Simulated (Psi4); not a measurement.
# CHBFO+ (SMILES [O+]#CBF) at 3 levels

Aim: a comparison of 3 runs (HF/def2-SVP, MP2/aug-cc-pVDZ, LCCD/DZ) of CHBFO+. 

The results are computed with Psi4 1.11.

1 further run of the same task is left out (set aside as unsound or not needed).

## 1. The structure to begin with

The species is CHBFO+ (5 atoms), meant as a singlet with charge +1. As SMILES, `[O+]#CBF`. The coordinates come from a GFN2-xTB relaxation.

Bond lengths: O1–C2 1.103 Å, C2–B3 1.597 Å, B3–F4 1.267 Å, B3–H5 1.177 Å. Angles: O1–C2–B3 170.6°, C2–B3–F4 119.5°, C2–B3–H5 115.9°, F4–B3–H5 124.6°.

## 2. The energy at HF/def2-SVP (run 1)

chbfo.xyz

```xyz
5
CHBFO
O      0.493970    -1.218080     1.588380
C      0.146750    -0.620160     0.729320
B     -0.132910     0.380610    -0.483230
F     -1.214410     0.281190    -1.136490
H      0.706590     1.176430    -0.697970
```

job.py

```python
import psi4

psi4.set_memory('1600 MB')
psi4.set_num_threads(1)
psi4.set_output_file('run.log', False)

with open('chbfo.xyz') as f:
    atoms = ''.join(f.readlines()[2:])
geom = psi4.geometry('1 1\n' + atoms + 'symmetry c1')

psi4.set_options(dict(basis='def2-SVP', reference='rhf', puream=True, e_convergence=1e-09, d_convergence=1e-08, scf_type='pk'))

E, wfn = psi4.energy('hf', return_wfn=True)
print('E =', round(E, 9))
```

Started as:

```console
$ python job.py
```

run.log:

```text
[...]
  Running in c1 symmetry.
[...]
  Nuclear repulsion =   88.964122946077723
[...]
  Multiplicity = 1
[...]
  Nalpha       = 14
  Nbeta        = 14
[...]
    Number of basis functions: 61
[...]
   @RHF iter   1:  -236.90305479525111   -6.20143e-01   6.67304e-03 DIIS/ADIIS
[...]
   @RHF iter  12:  -236.98454105415948   -1.58309e-11   8.77517e-09 DIIS
[...]
    Orbital Energies [Eh]
    ---------------------
    Doubly Occupied:
       1A    -26.576818     2A    -21.007146     3A    -11.720848
       4A     -7.999474     5A     -1.882040     6A     -1.846012
       7A     -1.167462     8A     -1.078368     9A     -1.030540
      10A     -0.986280    11A     -0.968219    12A     -0.951503
      13A     -0.943634    14A     -0.807781
[...]
  @RHF Final Energy:  -236.98454105415948
   => Energetics <=
    Nuclear Repulsion Energy =             88.9641229460777225
    One-Electron Energy =                -493.9650781942269759
    Two-Electron Energy =                 168.0164141939897604
    Total Energy =                       -236.9845410541594788
[...]
 Multipole Moments:
 ------------------------------------------------------------------------------------
     Multipole            Electronic (a.u.)      Nuclear  (a.u.)        Total (a.u.)
 ------------------------------------------------------------------------------------
 L = 1.  Multiply by 2.5417464519 to convert [e a0] to [Debye]
 Dipole X            :         -0.9432744            1.7080377            0.7647633
 Dipole Y            :         -0.0807873            0.2065680            0.1257807
 Dipole Z            :         -0.5951699            0.9921121            0.3969422
 Magnitude           :                                                    0.8707737
[...]
```

The script printed:

```text
E = -236.984541054
```

Run time: 1.6 s. Hardware: 1 thread of Intel Xeon 6975P-C (Granite Rapids), shared host; peak memory 0.31 GiB.

## 3. A single-point energy at MP2/aug-cc-pVDZ (run 2)

chbfo.in

```
memory 1600 mb

molecule mol {
  1 1
  O      0.493970    -1.218080     1.588380
  C      0.146750    -0.620160     0.729320
  B     -0.132910     0.380610    -0.483230
  F     -1.214410     0.281190    -1.136490
  H      0.706590     1.176430    -0.697970
  units angstrom
  symmetry c1
  no_reorient
  no_com
}

set globals {
  reference       rhf
  puream          true
  e_convergence   1e-09
  d_convergence   1e-08
  scf_type        pk
  num_frozen_docc 4
  mp2_type        conv
}

energy_value, wavefunction = energy('mp2/aug-cc-pVDZ', return_wfn=True)
```

Started as:

```console
$ psi4 -n 1 chbfo.in chbfo.out
```

chbfo.out:

```text
[...]
  Running in c1 symmetry.
[...]
  Nuclear repulsion =   88.964122946077723
[...]
  Multiplicity = 1
[...]
  Nalpha       = 14
  Nbeta        = 14
[...]
    Number of basis functions: 101
[...]
   @RHF iter   1:  -237.12270205868418   -7.31963e-01   3.94363e-03 DIIS/ADIIS
[...]
   @RHF iter  12:  -237.19998615925064   -1.60298e-11   6.26384e-09 DIIS
[...]
    Orbital Energies [Eh]
    ---------------------
    Doubly Occupied:
       1A    -26.592871     2A    -21.013238     3A    -11.718739
       4A     -8.000819     5A     -1.910517     6A     -1.859384
       7A     -1.173909     8A     -1.079020     9A     -1.027362
      10A     -0.981574    11A     -0.960814    12A     -0.945545
      13A     -0.939205    14A     -0.807040
[...]
  @RHF Final Energy:  -237.19998615925064
   => Energetics <=
    Nuclear Repulsion Energy =             88.9641229460777225
    One-Electron Energy =                -494.3081481179919479
    Two-Electron Energy =                 168.1440390126635691
    Total Energy =                       -237.1999861592506420
[...]
 Multipole Moments:
 ------------------------------------------------------------------------------------
     Multipole            Electronic (a.u.)      Nuclear  (a.u.)        Total (a.u.)
 ------------------------------------------------------------------------------------
 L = 1.  Multiply by 2.5417464519 to convert [e a0] to [Debye]
 Dipole X            :         11.7504200          -11.4430287            0.3073913
 Dipole Y            :         14.4659031          -14.8445735           -0.3786704
 Dipole Z            :         -6.4788086            7.0683883            0.5895797
 Magnitude           :                                                    0.7651698
[...]
	SCS-MP2 Total Energy (a.u.)        :  -237.76055583149423
	SOS-MP2 Total Energy (a.u.)        :  -237.71019697878336
	SCSN-MP2 Total Energy (a.u.)       :  -237.46588090156413
[...]
	SOS-PI-MP2 Total Energy (a.u.)     :  -237.79523211537213
[...]
	MP2 Total Energy (a.u.)            :  -237.77623840032723
[...]
```

Wall time 6 s (1 thread of Intel Xeon 6975P-C (Granite Rapids), shared host); peak memory 0.6 GiB.

## 4. Energy and forces at LCCD/DZ (Cartesian functions) (run 3)

job.inp

```
memory 1.6 GB

molecule m {
  1 1
  O      0.493970    -1.218080     1.588380
  C      0.146750    -0.620160     0.729320
  B     -0.132910     0.380610    -0.483230
  F     -1.214410     0.281190    -1.136490
  H      0.706590     1.176430    -0.697970
  units angstrom
}

set basis DZ
set reference rhf
set cc_type conv
set scf_type pk

E, wfn = gradient("lccd", return_wfn=True)
print_variables()
```

Started as:

```console
$ psi4 -n 1 job.inp job.out
```

job.out:

```text
[...]
  Running in c1 symmetry.
[...]
  Nuclear repulsion =   88.964122946077723
[...]
  Multiplicity = 1
[...]
  Nalpha       = 14
  Nbeta        = 14
[...]
    Number of basis functions: 42
[...]
   @RHF iter   1:  -237.00894449724117   -5.54867e-01   9.57706e-03 DIIS/ADIIS
[...]
   @RHF iter  16:  -237.09545218530144    5.68434e-14   7.70648e-11 DIIS
[...]
    Orbital Energies [Eh]
    ---------------------
    Doubly Occupied:
       1A    -26.578454     2A    -21.034623     3A    -11.748689
       4A     -8.037709     5A     -1.919416     6A     -1.904800
       7A     -1.181825     8A     -1.076891     9A     -1.021912
      10A     -0.994252    11A     -0.976251    12A     -0.955352
      13A     -0.941646    14A     -0.815128
[...]
  @RHF Final Energy:  -237.09545218530144
   => Energetics <=
    Nuclear Repulsion Energy =             88.9641229460777225
    One-Electron Energy =                -493.7452535786876524
    Two-Electron Energy =                 167.6856784473084758
    Total Energy =                       -237.0954521853014398
[...]
 Multipole Moments:
 ------------------------------------------------------------------------------------
     Multipole            Electronic (a.u.)      Nuclear  (a.u.)        Total (a.u.)
 ------------------------------------------------------------------------------------
 L = 1.  Multiply by 2.5417464519 to convert [e a0] to [Debye]
 Dipole X            :         -0.7808407            1.7080377            0.9271970
 Dipole Y            :         -0.0351086            0.2065680            0.1714595
 Dipole Z            :         -0.5272501            0.9921121            0.4648620
 Magnitude           :                                                    1.0512799
[...]
	SCS-MP2 Total Energy (a.u.)        :  -237.52249198766972
	SOS-MP2 Total Energy (a.u.)        :  -237.52109882428203
	SCSN-MP2 Total Energy (a.u.)       :  -237.27568610751274
[...]
	SOS-PI-MP2 Total Energy (a.u.)     :  -237.55384087343441
[...]
	MP2 Total Energy (a.u.)            :  -237.52527831444505
[...]
```

It took 2.8 s on 1 thread of Intel Xeon 6975P-C (Granite Rapids), shared host; peak memory 0.31 GiB.

## 5. The series

| run | level | frozen core orbitals | mp2 type | energy (Eh) | HOMO energy (eV) | LUMO energy (eV) | HOMO–LUMO gap (eV) | wall time |
| --- | --- | --- | --- | --- | --- | --- | --- | --- |
| 1 | HF/def2-SVP | 0 | – | -236.984541 | -21.98 | -6.62 | 15.37 | 1.6 s |
| 2 | MP2/aug-cc-pVDZ | 4 | conv | -237.776238 | -21.96 | -6.58 | 15.38 | 6 s |
| 3 | LCCD/DZ (Cartesian functions) | 0 | – | -237.520709 | -22.18 | -6.94 | 15.24 | 2.8 s |

## 6. Outcome

| quantity | value |
| --- | --- |
| run 3: total energy | -237.52071 Eh |
| run 3: HOMO energy (Hartree–Fock orbitals) | -22.18 eV |
| run 3: LUMO energy (Hartree–Fock orbitals) | -6.94 eV |
| run 3: HOMO–LUMO gap (Hartree–Fock orbitals) | 15.24 eV |
| run 3: correlation energy | -425.3 mEh |
| run 3: largest force on an atom | 5.947 eV/Å |

All runs together took 10 s, the longest 6 s.
